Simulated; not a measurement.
# In3C5: one candidate of a structure search, part 4 of 4

Aim: relax a trial structure of In3C5 and see where it ends.

DFT PBE, scalar-relativistic, plane waves, PAW.

## (7) Summary of results

This closing draws on all 4 parts. Changes of volume or cell count from the first structure of part 1.

| quantity | value |
| --- | --- |
| symmetry at the end (tolerance 0.05 Å) | space group Pm-3m (No. 221) |
| conventional cell | a = 4.662 Å, b = 4.662 Å, c = 4.662 Å, α = 90.00°, β = 90.00°, γ = 90.00° |
| volume | 12.67 Å³/atom |
| energy over the elements | +2.29 eV/atom |
| gap on the mesh | none (metal) |

What this shows: The space group Pm-3m (No. 221) is kept, and the volume per atom shrinks by 25.5 % from the first guess. The formation energy is positive, so the separate elements lie lower. No finished test with a distortion of lower symmetry is shown, so the end may be a saddle point. Other magnetic orders were not searched.

Timing: 5 of the runs behind this (inputs of 8 atoms) took 3.4 to 47 s of wall time each (median 17 s), on one thread of Intel Xeon at 2.7 GHz. The hosts were shared, so the times are rough. The program was a development build.
